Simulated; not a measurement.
# Si24H12C2 slab: relaxing the atoms and nudged elastic band

The task, for Si24H12C2 slab: 3 runs in a chain (relaxing the atoms and nudged elastic band).

Computed with an electronic-structure code (DFT PBE+D3(BJ), scalar-relativistic, plane waves, PAW, unless a step's input says otherwise).

**1. The starting structure**

It takes space group Pm (No. 6, monoclinic). Conventional cell: a = 7.681 Å, b = 7.681 Å, c = 22.809 Å, α = 90.00°, β = 90.00°, γ = 90.00°. Si (site symmetry m) is surrounded by 3 Si at 2.41 to 2.43 Å. Si (site symmetry m) is surrounded by 3 Si at 2.34 Å. Si (site symmetry m) is surrounded by 2 C at 2.22 Å and 3 Si at 2.41 to 2.43 Å. Si (site symmetry m) is surrounded by 3 Si at 2.34 to 2.38 Å. Around Si (site symmetry 1) lie 4 Si at 2.34 to 2.41 Å. Si (site symmetry 1) is surrounded by 4 Si at 2.35 to 2.41 Å. Si (site symmetry 1) has 4 Si at 2.34 to 2.38 Å as nearest neighbours. Si (site symmetry 1) has 4 Si at 2.38 to 2.39 Å as nearest neighbours. Only part of the 25 independent sites is listed.

Structure file:

```
Si H C
1.0
     7.68059    0.00000    0.00000
     0.00000    7.68059    0.00000
     0.00000    0.00000   22.80875
Si H C
24 12 2
Direct
  0.07627 0.00000 0.67889
  0.12987 0.50000 0.63913
  0.38516 0.00000 0.65629
  0.41945 0.50000 0.67046
  0.01427 0.23150 0.61100
  0.01427 0.76850 0.61100
  0.48561 0.26070 0.60819
  0.48561 0.73930 0.60819
  0.24894 0.24757 0.54305
  0.24894 0.75243 0.54305
  0.75248 0.24859 0.55455
  0.75248 0.75141 0.55455
  0.24640 0.00000 0.48354
  0.25276 0.50000 0.48551
  0.74710 0.00000 0.49209
  0.75298 0.50000 0.49281
  0.99198 0.00000 0.42790
  0.99804 0.50000 0.42868
  0.50242 0.00000 0.42809
  0.50665 0.50000 0.42872
  0.00000 0.25000 0.36916
  0.00000 0.75000 0.36916
  0.50000 0.25000 0.36916
  0.50000 0.75000 0.36916
  0.84897 0.25000 0.32882
  0.15103 0.25000 0.32882
  0.84897 0.75000 0.32882
  0.15103 0.75000 0.32882
  0.34897 0.25000 0.32882
  0.65103 0.25000 0.32882
  0.34897 0.75000 0.32882
  0.65103 0.75000 0.32882
  0.40420 0.83530 0.75637
  0.63019 0.83732 0.72766
  0.40420 0.16470 0.75637
  0.63019 0.16268 0.72766
  0.51237 0.90993 0.73814
  0.51237 0.09007 0.73814
```

**2. Relaxing the atoms: Si24H12C2 slab, no spin**

Contents of input.yaml:

```yaml
crystal:
  lattice:
    - [7.680594, 0.0, 0.0]
    - [0.0, 7.680594, 0.0]
    - [0.0, 0.0, 22.80875]
  atoms:
    - { symbol: Si, position: [0.07627, 0.0, 0.678889] }
    - { symbol: Si, position: [0.129869, 0.5, 0.639132] }
    - { symbol: Si, position: [0.38516, 0.0, 0.656293] }
    - { symbol: Si, position: [0.41945, 0.5, 0.670456] }
    - { symbol: Si, position: [0.014272, 0.231502, 0.611002] }
    - { symbol: Si, position: [0.014272, 0.768498, 0.611002] }
    - { symbol: Si, position: [0.485609, 0.260698, 0.608192] }
    - { symbol: Si, position: [0.485609, 0.739302, 0.608192] }
    - { symbol: Si, position: [0.248939, 0.24757, 0.543048] }
    - { symbol: Si, position: [0.248939, 0.75243, 0.543048] }
    - { symbol: Si, position: [0.752484, 0.248587, 0.554553] }
    - { symbol: Si, position: [0.752484, 0.751413, 0.554553] }
    - { symbol: Si, position: [0.2464, 0.0, 0.483538] }
    - { symbol: Si, position: [0.252762, 0.5, 0.485513] }
    - { symbol: Si, position: [0.747099, 0.0, 0.492087] }
    - { symbol: Si, position: [0.752983, 0.5, 0.49281] }
    - { symbol: Si, position: [-0.008016, 0.0, 0.427904] }
    - { symbol: Si, position: [-0.00196, 0.5, 0.428678] }
    - { symbol: Si, position: [0.502423, 0.0, 0.428093] }
    - { symbol: Si, position: [0.50665, 0.5, 0.428724] }
    - { symbol: Si, position: [0.0, 0.25, 0.369157] }
    - { symbol: Si, position: [0.0, 0.75, 0.369157] }
    - { symbol: Si, position: [0.5, 0.25, 0.369157] }
    - { symbol: Si, position: [0.5, 0.75, 0.369157] }
    - { symbol: H, position: [-0.15103, 0.25, 0.328821] }
    - { symbol: H, position: [0.15103, 0.25, 0.328821] }
    - { symbol: H, position: [-0.15103, 0.75, 0.328821] }
    - { symbol: H, position: [0.15103, 0.75, 0.328821] }
    - { symbol: H, position: [0.34897, 0.25, 0.328821] }
    - { symbol: H, position: [0.65103, 0.25, 0.328821] }
    - { symbol: H, position: [0.34897, 0.75, 0.328821] }
    - { symbol: H, position: [0.65103, 0.75, 0.328821] }
    - { symbol: C, position: [0.512369, -0.090065, 0.73814] }
    - { symbol: C, position: [0.512369, 0.090065, 0.73814] }
    - { symbol: H, position: [0.404198, -0.164698, 0.756367] }
    - { symbol: H, position: [0.630195, -0.162678, 0.727658] }
    - { symbol: H, position: [0.404198, 0.164698, 0.756367] }
    - { symbol: H, position: [0.630195, 0.162678, 0.727658] }
scf:
  occupations: { method: gaussian, width: 0.05 }
output:
  forces: true
  write_density: true
  write_potential: true
  elf: true
  volumetric_format: npy
hamiltonian:
  xc: pbe
  dispersion: d3bj
kpoints:
  mp_grid: { grid: [3, 3, 1] }
efield:
  axis: 3
  dipole_correction: true
relax:
  f_tol: 0.01
  max_steps: 80
  constraints: [{ sites: [20, 21, 22, 23, 24, 25, 26, 27, 28, 29, 30, 31] }]
```

Command:

```bash
dft run input.yaml --threads 8 --pin off --max-ram 22528MiB --backend cpu --events-out ev --progress --plain --runs-dir out
```

What it wrote:

```text
Warning: RAYON_NUM_THREADS=8 ignored (pool sized by the plan → 8); use --threads N
Engine: dft, x86_64-unknown-linux-gnu
Pseudopotentials: kind: paw
Pseudopotential: Si, paw, valence charge 4, recommended cutoff 420 eV (normal), Si.paw
Pseudopotential: H, paw, valence charge 1, recommended cutoff 420 eV (normal), H.paw
Pseudopotential: C, paw, valence charge 4, recommended cutoff 420 eV (normal), C.paw
Functional definition: PBE
  parameter kappa = 0.804
  parameter beta = 0.06672455060314922
  exchange = pbe_x(kappa = kappa, mu = beta*pi^2/3)
  correlation = pbe_c(beta = beta)
Crystal: 38 atoms, lattice volume = 1345.523 Å³
Basis set: ecut = 420 eV, 26273 PW (Γ), exchange–correlation on 108×108×320 points (8 copies of the dense FFT grid, shifted against one another)
Bands: 96, of which v1, the nominal top of the filled ones, is band 58 counted from 1 (57 counted from 0)
Symmetry: 2 space group operations
Space group: Pm (ITA 6), of the structure as read, at distance tolerance 1.1e-4 Å
k-points: 4 of 9 (time reversal used)
Non-local potential: Si, projectors of the file, l = 0: 2, l = 1: 2, l = 2: 2
Non-local potential: H, projectors of the file, l = 0: 2, l = 1: 1
Non-local potential: C, projectors of the file, l = 0: 2, l = 1: 2, l = 2: 1
PAW form: soft (Blöchl's): semilocal exchange-correlation on the pseudo side does not see the compensation charge
PAW one-centre angular grid: Si, 110 points (default); XC on 64 Gauss nodes
PAW one-centre angular grid: H, 110 points (default); XC on 64 Gauss nodes
PAW one-centre angular grid: C, 110 points (default); XC on 64 Gauss nodes
Initial density: superposition of atomic densities (neutral atoms: chi_scale 0, normalization atom), corrected by the library's trained network
Initial wavefunctions: pseudopotential atomic-orbital guess
Functional: x = pbe(κ = 0.804, μ = 0.2195149727645171), c = pbe(β = 0.06672455060314922)
SCF iter   1: F=—  HF=-15952.388709 eV  |F-HF|=—  |Δ(HF+E_count)|=         —  Δρ=3.44e-3  dr2=6.77e-1  ethr=1.77e-3  p=-0.113 e·Å  D=-1.52e-2 V/Å  ΔV_dip=0.35 eV  dr2_dipole=2.57e-1  V_vac-E_F(+/−)=4.57/4.22 eV  ⟨swp⟩=8.0  Hψ=2141  notcnv=0  defer=62
efield: sawtooth ramp at fractional position 0.9926 (placed from the atoms, in the widest stretch of the axis that holds none; the zero of the levels goes with the place), width 0.1000; the density the first Hamiltonian is built on has a dipole p = -0.113 e·Å; the dipole correction subtracts the counter field D = -1.52e-2 V/Å, which shifts the + side's vacuum level by +0.35 eV against the − side's; the planar-averaged density in the ramp window peaks in size at 4.7e-5 e/Å³
preconditioner: auto → Resta (q_TF=auto, 1.813 Å⁻¹)  ε∞=2.6  [insulator: Δε(μ)=0.813 eV  Ē_g=8.642 eV  σ=0.050 eV  W_gap=1.00  n_scr=120 (ndim 8)  ℏωp=10.9 eV  f_vac=0.503  D(μ)=0.00/eV (n_scr^D=0)  ε∞_Penn≈2.6  vacuum switching on, ρ_ref=5.4e-3 e/Å³]
SCF iter   2: F=—  HF=-15952.319455 eV  |F-HF|=—  |Δ(HF+E_count)|=   6.93e-2  Δρ=2.49e-3  dr2=7.11e-1  ethr=5.84e-4  p=0.317 e·Å  D=4.26e-2 V/Å  ΔV_dip=-0.97 eV  dr2_dipole=3.13e-1  V_vac-E_F(+/−)=3.94/4.91 eV  ⟨swp⟩=3.0  Hψ=705  notcnv=0  defer=132
SCF iter   3: F=—  HF=-15952.243541 eV  |F-HF|=—  |Δ(HF+E_count)|=   7.59e-2  Δρ=1.18e-3  dr2=6.78e-2  ethr=5.84e-4  p=0.085 e·Å  D=1.14e-2 V/Å  ΔV_dip=-0.26 eV  dr2_dipole=3.13e-2  V_vac-E_F(+/−)=4.21/4.47 eV  ⟨swp⟩=3.0  Hψ=424  notcnv=0  defer=120
SCF iter   4: F=—  HF=-15952.235169 eV  |F-HF|=—  |Δ(HF+E_count)|=   8.37e-3  Δρ=5.99e-4  dr2=6.17e-3  ethr=5.85e-5  p=0.160 e·Å  D=2.15e-2 V/Å  ΔV_dip=-0.49 eV  dr2_dipole=2.48e-4  V_vac-E_F(+/−)=4.08/4.57 eV  ⟨swp⟩=2.0  Hψ=376  notcnv=0  defer=132
SCF iter   5: F=—  HF=-15952.235840 eV  |F-HF|=—  |Δ(HF+E_count)|=   6.71e-4  Δρ=1.84e-4  dr2=1.27e-3  ethr=5.31e-6  p=0.182 e·Å  D=2.44e-2 V/Å  ΔV_dip=-0.56 eV  dr2_dipole=2.10e-5  V_vac-E_F(+/−)=4.04/4.60 eV  ⟨swp⟩=2.0  Hψ=625  notcnv=0  defer=132
[... 54 lines left out ...]
  atom  14  Si    -0.00184723     0.00000000    -0.00150672
  atom  15  Si     0.00112780     0.00000000    -0.00111030
  atom  16  Si     0.00231208     0.00000000     0.00227785
  atom  17  Si     0.00125381     0.00000000     0.00110099
  atom  18  Si    -0.00014251     0.00000000     0.00081468
  atom  19  Si    -0.00218061     0.00000000     0.00290739
  atom  20  Si     0.00050164     0.00000000     0.00299826
  atom  21  Si    -0.29507378     0.03220014    -0.01746306
  atom  22  Si    -0.29507378    -0.03220014    -0.01746306
  atom  23  Si     0.28888698     0.03620012     0.01864229
  atom  24  Si     0.28888698    -0.03620012     0.01864229
  atom  25  H      0.11466929     0.04736785    -0.04971341
  atom  26  H     -0.08563620    -0.02384281     0.04731302
  atom  27  H      0.11466929    -0.04736785    -0.04971341
  atom  28  H     -0.08563620     0.02384281     0.04731302
  atom  29  H      0.08604441     0.02752989     0.04691784
  atom  30  H     -0.11177304    -0.01475891    -0.04544021
  atom  31  H      0.08604441    -0.02752989     0.04691784
  atom  32  H     -0.11177304     0.01475891    -0.04544021
  atom  33  C     -0.00241098    -0.00484474    -0.00270806
  atom  34  C     -0.00241098     0.00484474    -0.00270806
  atom  35  H      0.00305578    -0.00142331    -0.00100115
  atom  36  H     -0.00012382     0.00179466     0.00160665
  atom  37  H      0.00305578     0.00142331    -0.00100115
  atom  38  H     -0.00012382    -0.00179466     0.00160665
  max |Σ_I F_I| component: 1.47e-4 eV/Å
--- Band table (eV) ---
[... 4 lines left out ...]
--- Relaxed structure (5 steps of the walk, 5 accepted, 0 SCFs on fresh bases) ---
  F+E_penalty+E_count = -15952.26771410 eV   max|allowed force component| = 7.326e-3 eV/Å
  atoms:
    - { symbol: Si, position: [0.07863964926180567, 0.0, 0.6757036214971085] }
    - { symbol: Si, position: [0.12637842026932772, 0.49999999999999994, 0.638582054211388] }
    - { symbol: Si, position: [0.3857721162186961, 0.0, 0.6518780054081224] }
    - { symbol: Si, position: [0.41920293729738084, 0.49999999999999994, 0.6674175066026629] }
    - { symbol: Si, position: [0.014667735999873487, 0.2311391151980728, 0.6085299392299146] }
    - { symbol: Si, position: [0.014667735999873487, 0.768860884801927, 0.6085299392299146] }
    - { symbol: Si, position: [0.4857426018573358, 0.261098963033244, 0.6052853330356456] }
    - { symbol: Si, position: [0.4857426018573358, 0.7389010369667561, 0.6052853330356456] }
    - { symbol: Si, position: [0.24909878009282468, 0.247624150060684, 0.5407542850145827] }
    - { symbol: Si, position: [0.24909878009282468, 0.7523758499393159, 0.5407542850145827] }
    - { symbol: Si, position: [0.7528215157874205, 0.24870101547056817, 0.5528390654571276] }
    - { symbol: Si, position: [0.7528215157874205, 0.7512989845294317, 0.5528390654571276] }
    - { symbol: Si, position: [0.24589342222773586, 0.0, 0.48224565271319747] }
    - { symbol: Si, position: [0.25261943600056247, 0.49999999999999994, 0.4841502905339144] }
    - { symbol: Si, position: [0.7468763449294488, 0.0, 0.4911100885535387] }
    - { symbol: Si, position: [0.7534378436309426, 0.49999999999999994, 0.49173088515812685] }
    - { symbol: Si, position: [-0.008692378315454477, 0.0, 0.42740285543287193] }
    - { symbol: Si, position: [-0.0020036527255636143, 0.49999999999999994, 0.42810681899766617] }
    - { symbol: Si, position: [0.5024043621143733, 0.0, 0.42765542041602117] }
    - { symbol: Si, position: [0.5069421574305661, 0.49999999999999994, 0.4282769343605765] }
    - { symbol: Si, position: [0.0, 0.24999999999999997, 0.369157] }
    - { symbol: Si, position: [0.0, 0.75, 0.369157] }
    - { symbol: Si, position: [0.49999999999999994, 0.24999999999999997, 0.369157] }
    - { symbol: Si, position: [0.49999999999999994, 0.75, 0.369157] }
    - { symbol: H, position: [-0.15103, 0.24999999999999997, 0.328821] }
    - { symbol: H, position: [0.15103, 0.24999999999999997, 0.328821] }
    - { symbol: H, position: [-0.15103, 0.75, 0.328821] }
    - { symbol: H, position: [0.15103, 0.75, 0.328821] }
    - { symbol: H, position: [0.34896999999999995, 0.24999999999999997, 0.328821] }
    - { symbol: H, position: [0.65103, 0.24999999999999997, 0.328821] }
    - { symbol: H, position: [0.34896999999999995, 0.75, 0.328821] }
    - { symbol: H, position: [0.65103, 0.75, 0.328821] }
    - { symbol: C, position: [0.5180302554071481, -0.09004649336405966, 0.732567106700976] }
    - { symbol: C, position: [0.5180302554071481, 0.09004649336405966, 0.732567106700976] }
    - { symbol: H, position: [0.4108628698060371, -0.16500193253257073, 0.7513177930313114] }
    - { symbol: H, position: [0.6353706585151767, -0.16247324085777676, 0.7212870226493497] }
    - { symbol: H, position: [0.4108628698060371, 0.16500193253257073, 0.7513177930313114] }
    - { symbol: H, position: [0.6353706585151767, 0.16247324085777676, 0.7212870226493497] }
```

It took 24 s on 8 threads of Intel Xeon 6975P-C (Granite Rapids), shared host; peak memory 2.7 GiB.

Step by step:

```csv
step,E - E(step 1) (eV/cell),largest force component (eV/Å)
1,0.0000,0.1504
2,-0.0289,0.0653
3,-0.0309,0.0176
4,-0.0314,0.0108
5,-0.0316,0.0073
```

Step 1 is the start.

A dipole layer in the vacuum cancels the field that periodic copies would set up if the slab's two faces differ.

Atoms 21, 22, 23, 24, 25, 26, 27, 28, 29, 30, 31, 32 (counted from 1; the input counts from 0) are held at their places.

Density in a lattice plane of the grid's cell (edges 7.68 and 22.81 Å, at 0.248 of the third edge), which holds Si and H.

Values in e/Å³, 12 rows by 6 columns:
```
0.00 0.00 0.00 0.00 0.00 0.00
0.00 0.00 0.00 0.00 0.00 0.00
0.00 0.00 0.05 0.13 0.05 0.00
0.15 0.06 0.06 0.14 0.02 0.02
0.32 0.44 0.46 0.30 0.50 0.50
0.03 0.22 0.21 0.03 0.14 0.14
0.28 0.05 0.05 0.28 0.05 0.05
0.36 1.33 1.38 0.38 1.39 1.33
0.00 0.00 0.00 0.00 0.00 0.00
0.00 0.00 0.00 0.00 0.00 0.00
0.00 0.00 0.00 0.00 0.00 0.00
0.00 0.00 0.00 0.00 0.00 0.00
```
Columns run along the first of these edges and rows up along the second, over one cell in 6 and 12 even steps from the bottom left corner. Atoms in the plane (fractional): Si at (0.01, 0.61), Si at (0.49, 0.61), Si at (0.25, 0.54), Si at (0.75, 0.55), Si at (0.00, 0.37), Si at (0.50, 0.37), H at (0.85, 0.33), H at (0.15, 0.33), H at (0.35, 0.33), H at (0.65, 0.33).

ELF in the same plane.

Ten even steps from '0' (0.00) to '9' (0.99):
```
00000000
00000000
00000000
00031000
00084620
10000400
64036203
27373969
48385747
03630252
10001000
53035303
19292929
29192919
00000000
00000000
00000000
00000000
00000000
00000000
```
Columns run along the first of these edges and rows up along the second, over one cell in 8 and 20 even steps from the bottom left corner. Atoms in the plane (fractional): Si at (0.01, 0.61), Si at (0.49, 0.61), Si at (0.25, 0.54), Si at (0.75, 0.55), Si at (0.00, 0.37), Si at (0.50, 0.37), H at (0.85, 0.33), H at (0.15, 0.33), H at (0.35, 0.33), H at (0.65, 0.33).

Both are smooth fields of the valence electrons: close to the nuclei they are not physical.

Outside the cores ELF peaks at 1.00 at H; 0.98 beside Si, off the lines to its neighbours, 1.1 Å from Si; 0.96 on the Si–Si line, 1.1 Å from Si.

**3. Relaxing the atoms**

Contents of input.yaml:

```yaml
crystal:
  lattice:
    - [7.680594, 0.0, 0.0]
    - [0.0, 7.680594, 0.0]
    - [0.0, 0.0, 22.80875]
  atoms:
    - { symbol: Si, position: [0.108855, -0.000377, 0.660119] }
    - { symbol: Si, position: [0.144134, 0.499809, 0.641874] }
    - { symbol: Si, position: [0.416124, 5.6e-05, 0.659383] }
    - { symbol: Si, position: [0.431364, 0.499988, 0.674458] }
    - { symbol: Si, position: [0.010152, 0.245887, 0.609094] }
    - { symbol: Si, position: [0.010262, 0.75369, 0.608911] }
    - { symbol: Si, position: [0.489077, 0.259973, 0.610666] }
    - { symbol: Si, position: [0.489037, 0.740037, 0.610696] }
    - { symbol: Si, position: [0.254787, 0.24907, 0.543927] }
    - { symbol: Si, position: [0.254917, 0.751121, 0.543866] }
    - { symbol: Si, position: [0.748092, 0.253344, 0.553529] }
    - { symbol: Si, position: [0.747999, 0.746608, 0.553506] }
    - { symbol: Si, position: [0.247684, 0.000122, 0.484734] }
    - { symbol: Si, position: [0.251473, 0.500064, 0.48565] }
    - { symbol: Si, position: [0.74811, -4.0e-06, 0.49269] }
    - { symbol: Si, position: [0.752264, 0.499977, 0.490811] }
    - { symbol: Si, position: [-0.00658, 4.0e-06, 0.428467] }
    - { symbol: Si, position: [-0.001593, 0.499999, 0.428166] }
    - { symbol: Si, position: [0.5029, 2.3e-05, 0.428473] }
    - { symbol: Si, position: [0.504464, 0.499967, 0.428261] }
    - { symbol: Si, position: [0.0, 0.25, 0.369157] }
    - { symbol: Si, position: [0.0, 0.75, 0.369157] }
    - { symbol: Si, position: [0.5, 0.25, 0.369157] }
    - { symbol: Si, position: [0.5, 0.75, 0.369157] }
    - { symbol: H, position: [-0.15103, 0.25, 0.328821] }
    - { symbol: H, position: [0.15103, 0.25, 0.328821] }
    - { symbol: H, position: [-0.15103, 0.75, 0.328821] }
    - { symbol: H, position: [0.15103, 0.75, 0.328821] }
    - { symbol: H, position: [0.34897, 0.25, 0.328821] }
    - { symbol: H, position: [0.65103, 0.25, 0.328821] }
    - { symbol: H, position: [0.34897, 0.75, 0.328821] }
    - { symbol: H, position: [0.65103, 0.75, 0.328821] }
    - { symbol: C, position: [0.159213, -0.001785, 0.743648] }
    - { symbol: C, position: [0.362216, 0.001118, 0.743056] }
    - { symbol: H, position: [0.103183, 0.111651, 0.766072] }
    - { symbol: H, position: [0.107037, -0.11931, 0.764715] }
    - { symbol: H, position: [0.41468, 0.118707, 0.764022] }
    - { symbol: H, position: [0.418489, -0.112691, 0.765214] }
scf:
  occupations: { method: gaussian, width: 0.05 }
output:
  forces: true
hamiltonian:
  xc: pbe
  dispersion: d3bj
kpoints:
  mp_grid: { grid: [3, 3, 1] }
efield:
  axis: 3
  dipole_correction: true
relax:
  f_tol: 0.01
  max_steps: 80
  constraints: [{ sites: [20, 21, 22, 23, 24, 25, 26, 27, 28, 29, 30, 31] }]
```

Command:

```bash
dft run input.yaml --threads 8 --pin off --max-ram 22528MiB --backend cpu --events-out ev --progress --plain --runs-dir out
```

What it wrote, shortened:

```text
Warning: RAYON_NUM_THREADS=8 ignored (pool sized by the plan → 8); use --threads N
[...]
[... 5 set-up lines as earlier in the session ...]
[...]
Crystal: 38 atoms, lattice volume = 1345.523 Å³
Basis set: ecut = 420 eV, 26273 PW (Γ), exchange–correlation on 108×108×320 points (8 copies of the dense FFT grid, shifted against one another)
Bands: 96, of which v1, the nominal top of the filled ones, is band 58 counted from 1 (57 counted from 0)
Symmetry: 1 space group operations
Space group: P1 (ITA 1), of the structure as read, at distance tolerance 1.1e-4 Å
k-points: 5 of 9 (time reversal used)
[...]
WARN: dispersion: an atom stands within reach of a switch of its C6 between two reference coordination numbers of its element: through that C6 alone, e_disp changes by 0.025 eV or more while the distances to its neighbours run over a stretch of 0.05 Å that contains this geometry (sites [...]
    - { symbol: Si, position: [0.49999999999999994, 0.24999999999999997, 0.369157] }
    - { symbol: Si, position: [0.49999999999999994, 0.75, 0.369157] }
    - { symbol: H, position: [-0.15103, 0.24999999999999997, 0.328821] }
    - { symbol: H, position: [0.15103, 0.24999999999999997, 0.328821] }
    - { symbol: H, position: [-0.15103, 0.75, 0.328821] }
    - { symbol: H, position: [0.15103, 0.75, 0.328821] }
    - { symbol: H, position: [0.34896999999999995, 0.24999999999999997, 0.328821] }
    - { symbol: H, position: [0.65103, 0.24999999999999997, 0.328821] }
    - { symbol: H, position: [0.34896999999999995, 0.75, 0.328821] }
    - { symbol: H, position: [0.65103, 0.75, 0.328821] }
    - { symbol: C, position: [0.1605353031670002, -0.0015582518484231168, 0.7397963610307626] }
    - { symbol: C, position: [0.3634026009794083, 0.0011785231061365424, 0.7391073827315231] }
    - { symbol: H, position: [0.10472835149802484, 0.11212350902067227, 0.762116698668311] }
    - { symbol: H, position: [0.10834542522267708, -0.11907001163332794, 0.7608372693152191] }
    - { symbol: H, position: [0.4161097706916091, 0.11879234267045, 0.7599587741628524] }
    - { symbol: H, position: [0.4196835163352588, -0.11288162823458917, 0.761089869057907] }
```

It took 21 s on 8 threads of Intel Xeon 6975P-C (Granite Rapids), shared host; peak memory 3 GiB.

Relaxation path:

| step | E - E(step 1) (eV/cell) | largest force component (eV/Å) |
| --- | --- | --- |
| 1 | 0.0000 | 0.1532 |
| 2 | -0.0275 | 0.0577 |
| 3 | -0.0286 | 0.0214 |
| 4 | -0.0287 | 0.0075 |

Step 1 is the start.

(Part 1 of 2 ends here.)
